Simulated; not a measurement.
# LaC2: a trial structure relaxed, part 2 of 2

Where does this trial cell of LaC2 go when cell and atoms are let free?

DFT PBE, scalar-relativistic, plane waves, PAW. Earlier steps stand in the parts before.

## (4) Full relaxation

The end of the coarse run is made exact in the group found at a tolerance of 0.06 Å and reduced to its primitive cell.

input.yaml

```yaml
crystal:
  lattice:
    - [2.9417856625, 0.0, 0.0]
    - [0.0, 2.9417856625, 0.0]
    - [0.0, 0.0, 4.7474886558]
  atoms:
    - { symbol: La, position: [0.0, 0.0, 0.5] }
    - { symbol: C, position: [0.5, 0.5, 0.0] }
    - { symbol: C, position: [0.0, 0.0, 0.0] }
basis:
  ecutwfc: 420
kpoints:
  mp_grid: { grid: [16, 16, 10] }
hamiltonian:
  xc: pbe
scf:
  occupations: { method: gaussian, width: 0.1 }
output:
  forces: true
  stress: true
  eigenvalues: true
relax:
  adjacent_minimum: "off"
  f_tol: 0.01
  max_steps: 80
  cell: { stress_tol: 0.05 }
```

Command:

```bash
$ dft run input.yaml --threads 1 --pin off --max-ram 2560MiB --backend cpu --events-out ev --progress --plain --runs-dir out
```

The program printed:

```text
Warning: RAYON_NUM_THREADS=1 ignored (pool sized by the plan → 1); use --threads N
Engine: dft, x86_64-unknown-linux-gnu
Pseudopotentials: kind: paw
Pseudopotential: La, paw, valence charge 11, recommended cutoff 420 eV (normal), La.paw
Pseudopotential: C, paw, valence charge 4, recommended cutoff 420 eV (normal), C.paw
Functional definition: PBE
  parameter kappa = 0.804
  parameter beta = 0.06672455060314922
  exchange = pbe_x(kappa = kappa, mu = beta*pi^2/3)
  correlation = pbe_c(beta = beta)
Crystal: 3 atoms, lattice volume = 41.085 Å³
Basis set: ecut = 420 eV, 811 PW (Γ), exchange–correlation on 40×40×64 points (8 copies of the dense FFT grid, shifted against one another)
Bands: 14, of which v1, the nominal top of the filled ones, is band 10 counted from 1 (9 counted from 0)
Symmetry: 16 space group operations
Space group: P4/mmm (ITA 123), of the structure as read, at distance tolerance 3.5e-5 Å
k-points: 270 of 2560
Non-local potential: La, projectors of the file, l = 0: 3, l = 1: 2, l = 2: 2, l = 3: 3
Non-local potential: C, projectors of the file, l = 0: 2, l = 1: 2, l = 2: 1
PAW form: soft (Blöchl's): semilocal exchange-correlation on the pseudo side does not see the compensation charge
PAW one-centre angular grid: La, 590 points (default); XC on 64 Gauss nodes
PAW one-centre angular grid: C, 110 points (default); XC on 64 Gauss nodes
Initial density: superposition of atomic densities (neutral atoms: chi_scale 0, normalization atom), corrected by the library's trained network
Initial wavefunctions: pseudopotential atomic-orbital guess
Functional: x = pbe(κ = 0.804, μ = 0.2195149727645171), c = pbe(β = 0.06672455060314922)
SCF iter   1: F=—  HF=-6745.484916 eV  |F-HF|=—  |Δ(HF+E_count)|=         —  Δρ=6.60e-3  dr2=1.16e-2  ethr=1.77e-3  ⟨swp⟩=4.0  Hψ=17090  notcnv=0
preconditioner: auto → none  [metal: Δε(μ)=0.016 eV  Ē_g=10.701 eV  σ=0.100 eV  W_gap=0.09  n_scr=6 (ndim 8)  ℏωp=23.9 eV  f_vac=0.000  D(μ)=1.56/eV (n_scr^D=14)  sad-step TF]
SCF iter   2: F=—  HF=-6745.483741 eV  |F-HF|=—  |Δ(HF+E_count)|=   1.17e-3  Δρ=3.69e-3  dr2=4.04e-3  ethr=6.11e-5  ⟨swp⟩=2.1  Hψ=8233  notcnv=0  defer=24
SCF iter   3: F=—  HF=-6745.483356 eV  |F-HF|=—  |Δ(HF+E_count)|=   3.85e-4  Δρ=5.60e-4  dr2=2.78e-4  ethr=2.13e-5  ⟨swp⟩=2.5  Hψ=7334  notcnv=0  defer=24
SCF iter   4: F=—  HF=-6745.483332 eV  |F-HF|=—  |Δ(HF+E_count)|=   2.48e-5  Δρ=2.61e-4  dr2=7.80e-5  ethr=1.46e-6  ⟨swp⟩=2.1  Hψ=4879  notcnv=0  defer=24
SCF iter   5: F=—  HF=-6745.483441 eV  |F-HF|=—  |Δ(HF+E_count)|=   1.09e-4  Δρ=7.83e-5  dr2=5.83e-6  ethr=4.10e-7  ⟨swp⟩=1.6  Hψ=4036  notcnv=0  defer=28
SCF iter   6: F=—  HF=-6745.483440 eV  |F-HF|=—  |Δ(HF+E_count)|=   2.59e-7  Δρ=2.18e-5  dr2=4.33e-7  ethr=3.07e-8  ⟨swp⟩=2.1  Hψ=4486  notcnv=0  defer=30
SCF iter   7: F=-6745.483440 eV  HF=-6745.483440 eV  |F-HF|=6.95e-10  |Δ(HF+E_count)|=   1.56e-8  Δρ=6.22e-6  dr2=8.46e-9  ethr=5.26e-10  ⟨swp⟩=6.4  Hψ=17686  notcnv=0
SCF 1 converged in 7 iterations: F = -6745.483440 eV  dr2 = 8.46e-9
relax step   1: F+E_penalty+E_count = -6745.48344028 eV  Δ(F+E_penalty+E_count) = +0.000e0 eV  max|allowed force component| = 1.845e-30 eV/Å  Δτ_max = 0.0000 Å  P = -0.729 GPa  Ω = 41.085 Å³  (7 SCF iters, dr2 threshold 1.00e-7 eV, accepted)
Crystal: 3 atoms, lattice volume = 40.641 Å³
Basis set: ecut = 420 eV, 771 PW (Γ), exchange–correlation on 40×40×64 points (8 copies of the dense FFT grid, shifted against one another)
Initial density: handed on by an earlier stage of this run
Initial wavefunctions: those handed on with the density
iter 1 solved again at ethr=1.56e-4 eV; its pass at ethr=3.10e-3 eV (dr2=2.96e-2 eV) is discarded
SCF iter   1: F=—  HF=-6745.496372 eV  |F-HF|=—  |Δ(HF+E_count)|=         —  Δρ=5.53e-3  dr2=2.98e-2  ethr=1.56e-4  ⟨swp⟩=1.0  Hψ=34305  notcnv=0
preconditioner: auto → none  [metal: Δε(μ)=0.011 eV  Ē_g=10.817 eV  σ=0.100 eV  W_gap=0.06  n_scr=6 (ndim 8)  ℏωp=24.0 eV  f_vac=0.000  D(μ)=1.44/eV (n_scr^D=14)]
SCF iter   2: F=—  HF=-6745.493437 eV  |F-HF|=—  |Δ(HF+E_count)|=   2.94e-3  Δρ=2.73e-3  dr2=1.03e-2  ethr=1.56e-4  ⟨swp⟩=2.2  Hψ=5856  notcnv=0
SCF iter   3: F=—  HF=-6745.491895 eV  |F-HF|=—  |Δ(HF+E_count)|=   1.54e-3  Δρ=8.63e-4  dr2=1.69e-4  ethr=5.43e-5  ⟨swp⟩=2.1  Hψ=5232  notcnv=0
SCF iter   4: F=—  HF=-6745.491988 eV  |F-HF|=—  |Δ(HF+E_count)|=   9.29e-5  Δρ=2.18e-4  dr2=8.96e-6  ethr=8.90e-7  ⟨swp⟩=2.3  Hψ=5374  notcnv=0
iter 5 did not close the SCF: its close was put off for the readings that it lacked (scf_convergence_deferred on its scf_iter line)
SCF iter   5: F=-6745.491990 eV  HF=-6745.491990 eV  |F-HF|=8.71e-8  |Δ(HF+E_count)|=   1.81e-6  Δρ=3.85e-5  dr2=2.07e-7  ethr=4.72e-8  ⟨swp⟩=2.5  Hψ=5869  notcnv=0
SCF iter   6: F=-6745.491990 eV  HF=-6745.491990 eV  |F-HF|=3.22e-9  |Δ(HF+E_count)|=   1.08e-7  Δρ=4.11e-6  dr2=6.95e-9  ethr=1.09e-9  ⟨swp⟩=3.3  Hψ=15740  notcnv=0
the search or the solves at the SCF's close seem to have found levels that the self-consistency loop had missed (the run counts 2). By its estimate they hold under 1e-12 electrons; where the run keeps them, the occupations were computed again with them
SCF 2 converged in 6 iterations: F = -6745.491990 eV  dr2 = 6.95e-9
relax step   2: F+E_penalty+E_count = -6745.49199028 eV  Δ(F+E_penalty+E_count) = -8.550e-3 eV  max|allowed force component| = 8.546e-31 eV/Å  Δτ_max = 0.0000 Å  P = +1.248 GPa  Ω = 40.641 Å³  energy of the carried Pulay correction = +7.781e-4 eV  (6 SCF iters, dr2 threshold 3.00e-7 eV, accepted)
Crystal: 3 atoms, lattice volume = 41.477 Å³
Basis set: ecut = 420 eV, 795 PW (Γ), exchange–correlation on 40×40×64 points (8 copies of the dense FFT grid, shifted against one another)
iter 1 solved again at ethr=1.59e-4 eV; its pass at ethr=3.10e-3 eV (dr2=3.02e-2 eV) is discarded
SCF iter   1: F=—  HF=-6745.496433 eV  |F-HF|=—  |Δ(HF+E_count)|=         —  Δρ=4.32e-3  dr2=3.00e-2  ethr=1.59e-4  ⟨swp⟩=1.0  Hψ=33101  notcnv=0
preconditioner: auto → none  [metal: Δε(μ)=0.011 eV  Ē_g=10.745 eV  σ=0.100 eV  W_gap=0.06  n_scr=6 (ndim 8)  ℏωp=23.8 eV  f_vac=0.000  D(μ)=1.57/eV (n_scr^D=14)]
SCF iter   2: F=—  HF=-6745.494029 eV  |F-HF|=—  |Δ(HF+E_count)|=   2.40e-3  Δρ=3.22e-3  dr2=1.44e-2  ethr=1.58e-4  ⟨swp⟩=2.3  Hψ=5892  notcnv=0
SCF iter   3: F=—  HF=-6745.491963 eV  |F-HF|=—  |Δ(HF+E_count)|=   2.07e-3  Δρ=4.64e-4  dr2=5.73e-5  ethr=7.56e-5  ⟨swp⟩=2.0  Hψ=5164  notcnv=0
SCF iter   4: F=—  HF=-6745.492074 eV  |F-HF|=—  |Δ(HF+E_count)|=   1.11e-4  Δρ=1.03e-4  dr2=4.02e-6  ethr=3.01e-7  ⟨swp⟩=2.2  Hψ=6372  notcnv=0
iter 5 did not close the SCF: its close was put off for the readings that it lacked (scf_convergence_deferred on its scf_iter line)
SCF iter   5: F=-6745.492074 eV  HF=-6745.492074 eV  |F-HF|=1.29e-7  |Δ(HF+E_count)|=   2.21e-7  Δρ=2.62e-5  dr2=2.82e-7  ethr=2.12e-8  ⟨swp⟩=2.0  Hψ=5240  notcnv=0
SCF iter   6: F=-6745.492074 eV  HF=-6745.492074 eV  |F-HF|=4.46e-9  |Δ(HF+E_count)|=   1.06e-8  Δρ=7.11e-6  dr2=1.09e-8  ethr=1.48e-9  ⟨swp⟩=4.0  Hψ=16431  notcnv=0
the search or the solves at the SCF's close seem to have found levels that the self-consistency loop had missed (the run counts 1). By its estimate they hold under 1e-12 electrons; where the run keeps them, the occupations were computed again with them
SCF 3 converged in 6 iterations: F = -6745.492074 eV  dr2 = 1.09e-8
relax step   3: F+E_penalty+E_count = -6745.49207394 eV  Δ(F+E_penalty+E_count) = -8.365e-5 eV  max|allowed force component| = 2.393e-31 eV/Å  Δτ_max = 0.0000 Å  P = -0.608 GPa  Ω = 41.477 Å³  energy of the carried Pulay correction = -3.027e-4 eV  (6 SCF iters, dr2 threshold 3.00e-7 eV, accepted)
Crystal: 3 atoms, lattice volume = 41.170 Å³
iter 1 solved again at ethr=3.17e-5 eV; its pass at ethr=3.10e-3 eV (dr2=6.02e-3 eV) is discarded
SCF iter   1: F=—  HF=-6745.494045 eV  |F-HF|=—  |Δ(HF+E_count)|=         —  Δρ=1.96e-3  dr2=6.03e-3  ethr=3.17e-5  ⟨swp⟩=1.0  Hψ=29734  notcnv=0
preconditioner: auto → none  [metal: Δε(μ)=0.016 eV  Ē_g=10.724 eV  σ=0.100 eV  W_gap=0.09  n_scr=6 (ndim 8)  ℏωp=23.9 eV  f_vac=0.000  D(μ)=1.35/eV (n_scr^D=6)]
SCF iter   2: F=—  HF=-6745.493509 eV  |F-HF|=—  |Δ(HF+E_count)|=   5.36e-4  Δρ=1.43e-3  dr2=2.81e-3  ethr=3.17e-5  ⟨swp⟩=2.1  Hψ=5200  notcnv=0
SCF iter   3: F=—  HF=-6745.493112 eV  |F-HF|=—  |Δ(HF+E_count)|=   3.97e-4  Δρ=1.96e-4  dr2=1.09e-5  ethr=1.48e-5  ⟨swp⟩=2.0  Hψ=4423  notcnv=0
SCF iter   4: F=—  HF=-6745.493226 eV  |F-HF|=—  |Δ(HF+E_count)|=   1.14e-4  Δρ=4.62e-5  dr2=1.36e-6  ethr=5.75e-8  ⟨swp⟩=2.2  Hψ=6248  notcnv=0
iter 5 did not close the SCF: its close was put off for the readings that it lacked (scf_convergence_deferred on its scf_iter line)
SCF iter   5: F=-6745.493226 eV  HF=-6745.493226 eV  |F-HF|=8.26e-8  |Δ(HF+E_count)|=   6.29e-8  Δρ=9.98e-6  dr2=9.37e-8  ethr=7.18e-9  ⟨swp⟩=2.2  Hψ=4997  notcnv=0
SCF iter   6: F=-6745.493226 eV  HF=-6745.493226 eV  |F-HF|=3.15e-9  |Δ(HF+E_count)|=   1.33e-8  Δρ=2.52e-6  dr2=4.00e-9  ethr=4.93e-10  ⟨swp⟩=3.2  Hψ=14116  notcnv=0
the search or the solves at the SCF's close seem to have found levels that the self-consistency loop had missed (the run counts 1). By its estimate they hold under 1e-12 electrons; where the run keeps them, the occupations were computed again with them
SCF 4 converged in 6 iterations: F = -6745.493226 eV  dr2 = 4.00e-9
relax step   4: F+E_penalty+E_count = -6745.49322621 eV  Δ(F+E_penalty+E_count) = -1.152e-3 eV  max|allowed force component| = 1.387e-29 eV/Å  Δτ_max = 0.0000 Å  P = -0.026 GPa  Ω = 41.170 Å³  energy of the carried Pulay correction = +7.825e-5 eV  (6 SCF iters, dr2 threshold 3.00e-7 eV, accepted)
Initial wavefunctions: pseudopotential atomic-orbital guess (no wavefunctions were taken with the density)
iter 1 solved again at ethr=2.78e-8 eV; its pass at ethr=3.10e-3 eV (dr2=5.28e-6 eV) is discarded
SCF iter   1: F=—  HF=-6745.493183 eV  |F-HF|=—  |Δ(HF+E_count)|=         —  Δρ=5.50e-5  dr2=1.21e-7  ethr=2.78e-8  ⟨swp⟩=3.5  Hψ=29073  notcnv=0
preconditioner: auto → none  [metal: Δε(μ)=0.014 eV  Ē_g=10.732 eV  σ=0.100 eV  W_gap=0.08  n_scr=6 (ndim 8)  ℏωp=23.9 eV  f_vac=0.000  D(μ)=1.41/eV (n_scr^D=6)]
SCF iter   2: F=—  HF=-6745.493301 eV  |F-HF|=—  |Δ(HF+E_count)|=   1.18e-4  Δρ=2.81e-5  dr2=3.11e-8  ethr=6.35e-10  ⟨swp⟩=2.0  Hψ=6374  notcnv=0
SCF iter   3: F=—  HF=-6745.493301 eV  |F-HF|=—  |Δ(HF+E_count)|=   2.62e-7  Δρ=2.52e-6  dr2=5.30e-9  ethr=1.63e-10  ⟨swp⟩=2.0  Hψ=5730  notcnv=0
SCF iter   4: F=—  HF=-6745.493301 eV  |F-HF|=—  |Δ(HF+E_count)|=  2.52e-10  Δρ=8.82e-7  dr2=5.22e-10  ethr=2.79e-11  ⟨swp⟩=2.2  Hψ=4913  notcnv=0
iter 5 did not close the SCF: its close was put off for the readings that it lacked (scf_convergence_deferred on its scf_iter line)
SCF iter   5: F=-6745.493301 eV  HF=-6745.493301 eV  |F-HF|=2.27e-11  |Δ(HF+E_count)|=  4.09e-11  Δρ=4.62e-7  dr2=2.99e-11  ethr=2.75e-12  ⟨swp⟩=2.2  Hψ=5518  notcnv=0
SCF iter   6: F=-6745.493301 eV  HF=-6745.493301 eV  |F-HF|=1.82e-12  |Δ(HF+E_count)|=  2.91e-11  Δρ=1.35e-7  dr2=4.10e-12  ethr=1.00e-12  ⟨swp⟩=4.9  Hψ=17197  notcnv=0
SCF 5 converged in 6 iterations: F = -6745.493301 eV  dr2 = 4.10e-12
relax step   5: F+E_penalty+E_count = -6745.49330078 eV  Δ(F+E_penalty+E_count) = -7.456e-5 eV  max|allowed force component| = 1.311e-29 eV/Å  Δτ_max = 0.0000 Å  P = -0.015 GPa  Ω = 41.170 Å³  stress off target by 4.69e-2 GPa  SCF on the basis re-selected at this cell (its energy is not comparable with the rows above)  (6 SCF iters)
basis re-selected at this cell: Δ(F+E_penalty+E_count) = -7.456e-5 eV, ΔP = +0.010 GPa vs the last step (what re-selecting the basis moved, of the pressure what is left beyond the Pulay correction that the steps carried, after the strain that the cell walked since its last selection, with what the two solves' SCF thresholds leave and, on support functions, any second-order correction that the steps lacked; it is no measure of the basis error at this ecutwfc). This SCF's stress stands 4.69e-2 GPa from its target on what of the cell is left free (relax.cell.stress_tol is 5.00e-2 GPa) and its largest allowed force component is 1.31e-29 eV/Å (relax.f_tol is 1.00e-2 eV/Å): within both
SCF converged after 6 iterations
Free energy (F): -6745.493301 eV
Harris-Foulkes:  -6745.493301 eV  (|F-HF|=1.82e-12)
Internal energy: -6745.486227 eV  (E = F + TS)
E sigma→0 (E₀):  -6745.489764 eV
Entropy (-TS):   -0.007073 eV (-2.358 meV/atom)
Fermi energy:    13.483950 eV
--- Per-component energies (eV) ---
  E_band       = 39.120265
  E_kinetic    = 359.615613
  E_local      = -320.972840  (includes V_loc(G=0)·N_el)
  E_nonlocal   = 151.942084
  E_hartree    = 93.761062
  E_xc         = -233.969801
  E_vxc        = -264.959147  (∫ρ·V_xc dr)
  E_paw        = -5613.284907  (= ΣΔE_a)
  E_vpaw       = -74.027574  (= ΣTr[D̂ρ^β])
  E_aug_tail   = 0.000007  (compensation charges beyond the density's cutoff)
  E_ewald      = -1182.577446
  E_smearing   = -0.007073  (= −TS)
  E_closure    = 0.000000  (closes the sum)
  Σ components = -6745.493301   (vs F -6745.493301, Δ=0.00e0)
--- Forces (eV/Å), atoms counted from 1 ---
  atom   1  La    -0.00000000     0.00000000     0.00000000
  atom   2  C     -0.00000000    -0.00000000     0.00000000
  atom   3  C      0.00000000     0.00000000    -0.00000000
  max |Σ_I F_I| component: 1.49e-29 eV/Å
--- Stress (GPa, compression-positive) ---
        0.000608       0.000000      -0.000000
        0.000000       0.000608       0.000000
       -0.000000       0.000000      -0.046937
  P = ⅓ Tr σ = -0.0152 GPa (-0.152 kbar)
--- Band table (eV; the first three rows and the last of 270) ---
  k-point 0: bands = ["-19.3789", "-3.4957", "-0.9046", "-0.9046", "-0.5420", "9.3504", "11.1955", "11.1955", "11.6280", "12.1328", "14.1621", "14.2308", "15.6626", "16.2192"]
  k-point 1: bands = ["-19.3777", "-3.6369", "-0.9023", "-0.9023", "-0.2959", "9.3839", "11.1606", "11.1606", "11.3287", "12.1404", "13.6334", "14.7952", "15.6520", "16.2210"]
  k-point 2: bands = ["-19.3747", "-3.9395", "-0.8961", "-0.8961", "0.3030", "9.4490", "10.6680", "11.0716", "11.0716", "12.1604", "12.9724", "15.4666", "15.6239", "16.2258"]
  k-point 269: bands = ["-17.9570", "-4.2773", "-4.2773", "-2.6095", "5.1655", "6.7037", "7.0002", "7.0002", "9.3026", "11.3537", "15.7768", "15.9628", "15.9628", "16.0355"]
--- Relaxed structure (4 steps of the walk, 4 accepted, 1 SCFs on fresh bases) ---
  F+E_penalty+E_count = -6745.49330078 eV   max|allowed force component| = 1.311e-29 eV/Å   (the final SCF, on the basis selected at the relaxed cell)
  cell:  # Å, volume = 41.1700 Å³
    - [2.9671676887615797, -3.2838716803642552e-34, 0.0]
    - [-3.2838716803642552e-34, 2.9671676887615797, 0.0]
    - [0.0, 0.0, 4.676241386558926]
  atoms:
    - { symbol: La, position: [-1.7262085611080043e-36, 1.1614613158072371e-36, 0.5] }
    - { symbol: C, position: [0.49999999999999994, 0.49999999999999994, 0.0] }
    - { symbol: C, position: [3.963886325507268e-36, -2.131121680380252e-37, 0.0] }
```

It took 1.8 min on 1 thread of Intel Xeon at 2.50GHz (Skylake/Cascade Lake), shared host; peak memory 0.48 GiB.

Relaxation path:

| step | energy from step 1 (eV/cell) | largest force component (eV/Å) | pressure (GPa) | volume (Å³) |
| --- | --- | --- | --- | --- |
| 1 | 0.0000 | 0.0000 | -0.73 | 41.09 |
| 2 | -0.0086 | 0.0000 | 1.25 | 40.64 |
| 3 | -0.0086 | 0.0000 | -0.61 | 41.48 |
| 4 | -0.0098 | 0.0000 | -0.03 | 41.17 |
| 5 | -0.0099 | 0.0000 | -0.02 | 41.17 |

Step 1 is the start. Step 5 repeats the geometry before it on a plane-wave basis chosen anew for that cell, so its energy need not be comparable with the rows above.

|  | before | after | change |
| --- | --- | --- | --- |
| a (Å) | 2.942 | 2.967 | +0.9 % |
| b (Å) | 2.942 | 2.967 | +0.9 % |
| c (Å) | 4.747 | 4.676 | -1.5 % |
| volume (Å³/atom) | 13.70 | 13.72 | +0.2 % |
| shortest distance (Å) | 2.080 | 2.098 | +0.9 % |
| space group (0.01 Å) | P4/mmm | P4/mmm | same |

The run keeps the 16 symmetry operations of the start, so it could not have lowered the symmetry.

## (5) Results

The summary covers parts 1 to 2. Changes of volume or cell count from the first structure of part 1.

```
                              quantity                                                                      value
symmetry at the end (tolerance 0.05 Å)                                               space group P4/mmm (No. 123)
                     conventional cell  a = 2.967 Å, b = 2.967 Å, c = 4.676 Å, α = 90.00°, β = 90.00°, γ = 90.00°
                                volume                                                              13.72 Å³/atom
              energy over the elements                                                              +2.16 eV/atom
                       gap on the mesh                                                               none (metal)
```

What this shows: The space group P4/mmm (No. 123) is kept, and the volume per atom shrinks by 12.1 % from the first guess. The formation energy is positive, so the separate elements lie lower. No finished test with a distortion of lower symmetry is shown, so the end may be a saddle point. The runs treat La without spin-orbit coupling.
